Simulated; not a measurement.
# CH₄BO₂Sb: geometry optimisation

The task: find the minimum of CH₄BO₂Sb nearest to the start.

Computed with an electronic-structure code. Level: RKS PBE0-D4/def2-SVP.

## (1) Where the work starts


Atoms are counted from 1 here; the program's logs count them from 0.

Bond lengths: B1–C2 1.607 Å, B1–O5 1.562 Å, B1–H6 1.227 Å, B1–H7 1.234 Å, C2–O3 1.180 Å, C2–Sb4 2.536 Å, Sb4–O5 2.180 Å, Sb4–H8 1.736 Å, O5–H9 0.975 Å. Angles: C2–B1–O5 101.6°, C2–B1–H6 112.6°, C2–B1–H7 105.2°, O5–B1–H6 111.3°, O5–B1–H7 111.6°, H6–B1–H7 113.8°, B1–C2–O3 141.1°, B1–C2–Sb4 89.4°, O3–C2–Sb4 129.5°, C2–Sb4–O5 62.2°, C2–Sb4–H8 90.3°, O5–Sb4–H8 89.1°, B1–O5–Sb4 104.7°, B1–O5–H9 112.3°, Sb4–O5–H9 115.3°.

As a file:

```
B     0.4837    0.8283    0.0786
C    -0.1452   -0.0761    1.2488
O    -0.1631   -0.1735    2.4244
Sb   -1.4007   -1.4159   -0.4998
O     0.0984    0.0076   -1.1929
H     1.7003    0.9491    0.1790
H    -0.1298    1.8980    0.1317
H    -0.1742   -2.6432   -0.4550
H    -0.1809    0.5794   -1.9317
```

## (2) Relaxation

Contents of input.yaml:

```yaml
crystal:
  periodic: [false, false, false]
  atoms:
    - { symbol: B, position_ang: [0.483699, 0.828295, 0.078574] }
    - { symbol: C, position_ang: [-0.145229, -0.076075, 1.248844] }
    - { symbol: O, position_ang: [-0.163089, -0.173479, 2.424397] }
    - { symbol: Sb, position_ang: [-1.400726, -1.415947, -0.499796] }
    - { symbol: O, position_ang: [0.098427, 0.007624, -1.192936] }
    - { symbol: H, position_ang: [1.700346, 0.949121, 0.178984] }
    - { symbol: H, position_ang: [-0.129772, 1.897958, 0.131688] }
    - { symbol: H, position_ang: [-0.174162, -2.643227, -0.454973] }
    - { symbol: H, position_ang: [-0.180894, 0.579431, -1.931682] }
basis:
  gaussian: { orbitals: def2-SVP }
hamiltonian:
  xc: pbe0
  dispersion: d4
output:
  forces: true
relax:
  f_tol: 0.003
  max_steps: 120
```

The run is started by

```
dft run input.yaml --threads 1 --pin off --max-ram 2560MiB --backend cpu --events-out ev --progress --plain --runs-dir out
```

Standard output:

```text
Warning: RAYON_NUM_THREADS=1 ignored (pool sized by the plan → 1); use --threads N
The last accepted step is kept in <dir> (removed where the run ends without a failure and the disk answers)
Engine: dft, aarch64-unknown-linux-gnu
Functional definition: PBE0
  parameter a = 0.25
  parameter kappa = 0.804
  parameter beta = 0.06672455060314922
  exchange = (1 - a)*pbe_x(kappa = kappa, mu = beta*pi^2/3) + a*exact_x
  correlation = pbe_c(beta = beta)
1197 factors; integrals over basis functions are off by at most 3.3e-4 eV
mean field evaluation 1: about -12390.4536 eV, gradient 5.5e1 eV
mean field evaluation 2: about -12359.7747 eV, gradient 1.2e2 eV
mean field evaluation 4: about -12398.0697 eV, gradient 1.5e1 eV
mean field evaluation 8: about -12398.5879 eV, gradient 3.1e-1 eV
mean field evaluation 16: about -12398.5882 eV, gradient 3.3e-5 eV
mean field -12398.58820861 eV, -455.6397126015 hartree, gradient 3.4e-5 eV, S^2 0.000000; 0 other end points of the search recorded, 0 dependent functions left out
the calculation of the forces begins
reference -12398.58823415 eV, -455.6397135400 hartree; 27, 27 occupied and 75, 75 virtual orbitals, 1197 factors
relax step   1: F+E_penalty+E_count = -12398.77559440 eV  Δ(F+E_penalty+E_count) = +0.000e0 eV  max|allowed force component| = 1.640e0 eV/Å  Δτ_max = 0.0000 Å  (29 SCF iters, accepted)
these checks for a lower state are left out or cut short: starts, cluster_reference, orbital_swaps, neighbouring_geometries, increment
1197 factors; integrals over basis functions are off by at most 3.2e-4 eV
mean field -12398.61446905 eV, -455.6406776550 hartree, gradient 7.1e-6 eV, S^2 0.000000; 0 other end points of the search recorded, 0 dependent functions left out
the calculation of the forces begins
reference -12398.61449456 eV, -455.6406785923 hartree; 27, 27 occupied and 75, 75 virtual orbitals, 1197 factors
relax step   2: F+E_penalty+E_count = -12398.80245563 eV  Δ(F+E_penalty+E_count) = -2.686e-2 eV  max|allowed force component| = 2.705e-1 eV/Å  Δτ_max = 0.0661 Å  (35 SCF iters, accepted)
these checks for a lower state are left out or cut short: starts, cluster_reference, orbital_swaps, neighbouring_geometries, increment
1197 factors; integrals over basis functions are off by at most 3.2e-4 eV
mean field evaluation 32: about -12398.6219 eV, gradient 2.6e-5 eV
mean field -12398.62185368 eV, -455.6409490349 hartree, gradient 2.6e-5 eV, S^2 0.000000; 0 other end points of the search recorded, 0 dependent functions left out
the calculation of the forces begins
reference -12398.62187914 eV, -455.6409499708 hartree; 27, 27 occupied and 75, 75 virtual orbitals, 1197 factors
relax step   3: F+E_penalty+E_count = -12398.80956549 eV  Δ(F+E_penalty+E_count) = -7.110e-3 eV  max|allowed force component| = 1.213e-1 eV/Å  Δτ_max = 0.0240 Å  (34 SCF iters, accepted)
these checks for a lower state are left out or cut short: starts, cluster_reference, orbital_swaps, neighbouring_geometries, increment
1197 factors; integrals over basis functions are off by at most 3.2e-4 eV
mean field -12398.62303040 eV, -455.6409922788 hartree, gradient 1.9e-5 eV, S^2 0.000000; 0 other end points of the search recorded, 0 dependent functions left out
the calculation of the forces begins
reference -12398.62305594 eV, -455.6409932173 hartree; 27, 27 occupied and 75, 75 virtual orbitals, 1197 factors
relax step   4: F+E_penalty+E_count = -12398.81061709 eV  Δ(F+E_penalty+E_count) = -1.052e-3 eV  max|allowed force component| = 1.471e-1 eV/Å  Δτ_max = 0.0184 Å  (35 SCF iters, accepted)
these checks for a lower state are left out or cut short: starts, cluster_reference, orbital_swaps, neighbouring_geometries, increment
1197 factors; integrals over basis functions are off by at most 3.2e-4 eV
mean field -12398.62373545 eV, -455.6410181889 hartree, gradient 1.8e-5 eV, S^2 0.000000; 0 other end points of the search recorded, 0 dependent functions left out
the calculation of the forces begins
reference -12398.62376103 eV, -455.6410191288 hartree; 27, 27 occupied and 75, 75 virtual orbitals, 1197 factors
relax step   5: F+E_penalty+E_count = -12398.81128568 eV  Δ(F+E_penalty+E_count) = -6.686e-4 eV  max|allowed force component| = 7.562e-2 eV/Å  Δτ_max = 0.0195 Å  (34 SCF iters, accepted)
these checks for a lower state are left out or cut short: starts, cluster_reference, orbital_swaps, neighbouring_geometries, increment
1197 factors; integrals over basis functions are off by at most 3.2e-4 eV
mean field -12398.62413509 eV, -455.6410328753 hartree, gradient 1.6e-5 eV, S^2 0.000000; 0 other end points of the search recorded, 0 dependent functions left out
the calculation of the forces begins
reference -12398.62416067 eV, -455.6410338155 hartree; 27, 27 occupied and 75, 75 virtual orbitals, 1197 factors
relax step   6: F+E_penalty+E_count = -12398.81173989 eV  Δ(F+E_penalty+E_count) = -4.542e-4 eV  max|allowed force component| = 4.520e-2 eV/Å  Δτ_max = 0.0066 Å  (26 SCF iters, accepted)
these checks for a lower state are left out or cut short: starts, cluster_reference, orbital_swaps, neighbouring_geometries, increment
1197 factors; integrals over basis functions are off by at most 3.2e-4 eV
mean field -12398.62425702 eV, -455.6410373561 hartree, gradient 1.2e-5 eV, S^2 0.000000; 0 other end points of the search recorded, 0 dependent functions left out
the calculation of the forces begins
reference -12398.62428262 eV, -455.6410382968 hartree; 27, 27 occupied and 75, 75 virtual orbitals, 1197 factors
relax step   7: F+E_penalty+E_count = -12398.81188399 eV  Δ(F+E_penalty+E_count) = -1.441e-4 eV  max|allowed force component| = 3.569e-2 eV/Å  Δτ_max = 0.0132 Å  (27 SCF iters, accepted)
these checks for a lower state are left out or cut short: starts, cluster_reference, orbital_swaps, neighbouring_geometries, increment
1197 factors; integrals over basis functions are off by at most 3.2e-4 eV
mean field evaluation 64: about -12398.6244 eV, gradient 1.7e-5 eV
mean field -12398.62444106 eV, -455.6410441193 hartree, gradient 1.7e-5 eV, S^2 0.000000; 0 other end points of the search recorded, 0 dependent functions left out
the calculation of the forces begins
reference -12398.62446665 eV, -455.6410450597 hartree; 27, 27 occupied and 75, 75 virtual orbitals, 1197 factors
relax step   8: F+E_penalty+E_count = -12398.81208690 eV  Δ(F+E_penalty+E_count) = -2.029e-4 eV  max|allowed force component| = 1.303e-2 eV/Å  Δτ_max = 0.0120 Å  (34 SCF iters, accepted)
these checks for a lower state are left out or cut short: starts, cluster_reference, orbital_swaps, neighbouring_geometries, increment
1197 factors; integrals over basis functions are off by at most 3.2e-4 eV
mean field -12398.62451762 eV, -455.6410469329 hartree, gradient 1.3e-5 eV, S^2 0.000000; 0 other end points of the search recorded, 0 dependent functions left out
the calculation of the forces begins
reference -12398.62454322 eV, -455.6410478737 hartree; 27, 27 occupied and 75, 75 virtual orbitals, 1197 factors
relax step   9: F+E_penalty+E_count = -12398.81218274 eV  Δ(F+E_penalty+E_count) = -9.584e-5 eV  max|allowed force component| = 8.858e-3 eV/Å  Δτ_max = 0.0148 Å  (27 SCF iters, accepted)
these checks for a lower state are left out or cut short: starts, cluster_reference, orbital_swaps, neighbouring_geometries, increment
1197 factors; integrals over basis functions are off by at most 3.2e-4 eV
mean field -12398.62455307 eV, -455.6410482359 hartree, gradient 1.7e-5 eV, S^2 0.000000; 0 other end points of the search recorded, 0 dependent functions left out
the calculation of the forces begins
reference -12398.62457870 eV, -455.6410491775 hartree; 27, 27 occupied and 75, 75 virtual orbitals, 1197 factors
relax step  10: F+E_penalty+E_count = -12398.81220901 eV  Δ(F+E_penalty+E_count) = -2.627e-5 eV  max|allowed force component| = 1.195e-2 eV/Å  Δτ_max = 0.0152 Å  (34 SCF iters, accepted)
these checks for a lower state are left out or cut short: starts, cluster_reference, orbital_swaps, neighbouring_geometries, increment
1197 factors; integrals over basis functions are off by at most 3.2e-4 eV
mean field -12398.62456495 eV, -455.6410486723 hartree, gradient 8.0e-5 eV, S^2 0.000000; 0 other end points of the search recorded, 0 dependent functions left out
the calculation of the forces begins
reference -12398.62459057 eV, -455.6410496138 hartree; 27, 27 occupied and 75, 75 virtual orbitals, 1197 factors
relax step  11: F+E_penalty+E_count = -12398.81222760 eV  Δ(F+E_penalty+E_count) = -1.858e-5 eV  max|allowed force component| = 6.218e-3 eV/Å  Δτ_max = 0.0022 Å  (22 SCF iters, accepted)
these checks for a lower state are left out or cut short: starts, cluster_reference, orbital_swaps, neighbouring_geometries, increment
1197 factors; integrals over basis functions are off by at most 3.2e-4 eV
mean field -12398.62456890 eV, -455.6410488176 hartree, gradient 3.0e-5 eV, S^2 0.000000; 0 other end points of the search recorded, 0 dependent functions left out
the calculation of the forces begins
reference -12398.62459452 eV, -455.6410497589 hartree; 27, 27 occupied and 75, 75 virtual orbitals, 1197 factors
relax step  12: F+E_penalty+E_count = -12398.81223232 eV  Δ(F+E_penalty+E_count) = -4.727e-6 eV  max|allowed force component| = 3.378e-3 eV/Å  Δτ_max = 0.0005 Å  (22 SCF iters, accepted)
these checks for a lower state are left out or cut short: starts, cluster_reference, orbital_swaps, neighbouring_geometries, increment
1197 factors; integrals over basis functions are off by at most 3.2e-4 eV
mean field -12398.62457106 eV, -455.6410488970 hartree, gradient 5.9e-5 eV, S^2 0.000000; 0 other end points of the search recorded, 0 dependent functions left out
the calculation of the forces begins
reference -12398.62459667 eV, -455.6410498381 hartree; 27, 27 occupied and 75, 75 virtual orbitals, 1197 factors
relax step  13: F+E_penalty+E_count = -12398.81223583 eV  Δ(F+E_penalty+E_count) = -3.511e-6 eV  max|allowed force component| = 1.593e-3 eV/Å  Δτ_max = 0.0021 Å  (22 SCF iters, accepted)
1197 factors; integrals over basis functions are off by at most 3.2e-4 eV
mean field evaluation 96: about -12398.1712 eV, gradient 1.4e1 eV
mean field -12398.62457106 eV, -455.6410488970 hartree, gradient 5.9e-5 eV, S^2 0.000000; 1 other end points of the search recorded, 0 dependent functions left out
the calculation of the forces begins
reference -12398.62459667 eV, -455.6410498381 hartree; 27, 27 occupied and 75, 75 virtual orbitals, 1197 factors
Total energy: -12398.81226144 eV, -455.6479463913 hartree
Atom 0 at     0.481482     0.821984     0.070360 Å, force     0.000406     0.000101    -0.000335 eV/Å
Atom 1 at    -0.176721    -0.072591     1.240993 Å, force    -0.000527    -0.001088    -0.000846 eV/Å
Atom 2 at    -0.210709    -0.166197     2.401693 Å, force     0.000143     0.000491     0.000570 eV/Å
Atom 3 at    -1.360376    -1.436610    -0.473912 Å, force    -0.000676    -0.000449     0.000217 eV/Å
Atom 4 at     0.036013     0.034010    -1.182477 Å, force     0.000366    -0.001546     0.000151 eV/Å
Atom 5 at     1.694155     0.850876     0.177836 Å, force     0.000473     0.000157    -0.000028 eV/Å
Atom 6 at    -0.055546     1.920338     0.119167 Å, force    -0.000388     0.000942     0.000063 eV/Å
Atom 7 at    -0.092533    -2.593541    -0.450684 Å, force     0.000171    -0.000201     0.000175 eV/Å
Atom 8 at    -0.227164     0.595433    -1.919877 Å, force     0.000032     0.001593     0.000033 eV/Å
Dipole moment:    -0.374642    -0.164060    -0.529480 e Å
```

It took 66 s on 1 thread of Arm Neoverse V2, shared host; peak memory 0.23 GiB.

Step by step:

| step | energy from step 1 (eV) | largest force component (eV/Å) |
| --- | --- | --- |
| 1 | 0.0000 | 1.6396 |
| 2 | -0.0269 | 0.2705 |
| 3 | -0.0340 | 0.1213 |
| 4 | -0.0350 | 0.1471 |
| 5 | -0.0357 | 0.0756 |
| 6 | -0.0361 | 0.0452 |
| 7 | -0.0363 | 0.0357 |
| 8 | -0.0365 | 0.0130 |
| 9 | -0.0366 | 0.0089 |
| 10 | -0.0366 | 0.0120 |
| 11 | -0.0366 | 0.0062 |
| 12 | -0.0366 | 0.0034 |
| 13 | -0.0366 | 0.0016 |

Bond lengths before and after, largest changes first:

| bond | before (Å) | after (Å) | change (Å) |
| --- | --- | --- | --- |
| C2–Sb4 | 2.536 | 2.490 | -0.045 |
| Sb4–O5 | 2.180 | 2.148 | -0.032 |
| Sb4–H8 | 1.736 | 1.717 | -0.019 |
| B1–O5 | 1.562 | 1.546 | -0.016 |
| C2–O3 | 1.180 | 1.165 | -0.015 |
| O5–H9 | 0.975 | 0.963 | -0.012 |
| B1–H7 | 1.234 | 1.224 | -0.011 |
| B1–H6 | 1.227 | 1.218 | -0.009 |

## (3) Results

```
             quantity      value
        energy gained  0.0366 eV
root mean square move    0.066 Å
        dipole moment     3.21 D
```

Bond lengths: B1–C2 1.614 Å, B1–O5 1.546 Å, B1–H6 1.218 Å, B1–H7 1.224 Å, C2–O3 1.165 Å, C2–Sb4 2.490 Å, Sb4–O5 2.148 Å, Sb4–H8 1.717 Å, O5–H9 0.963 Å. Angles: C2–B1–O5 100.8°, C2–B1–H6 110.8°, C2–B1–H7 106.8°, O5–B1–H6 111.8°, O5–B1–H7 111.3°, H6–B1–H7 114.3°, B1–C2–O3 141.2°, B1–C2–Sb4 89.9°, O3–C2–Sb4 128.9°, C2–Sb4–O5 62.8°, C2–Sb4–H8 90.5°, O5–Sb4–H8 89.2°, B1–O5–Sb4 105.6°, B1–O5–H9 113.7°, Sb4–O5–H9 118.3°. No frequencies were computed here.
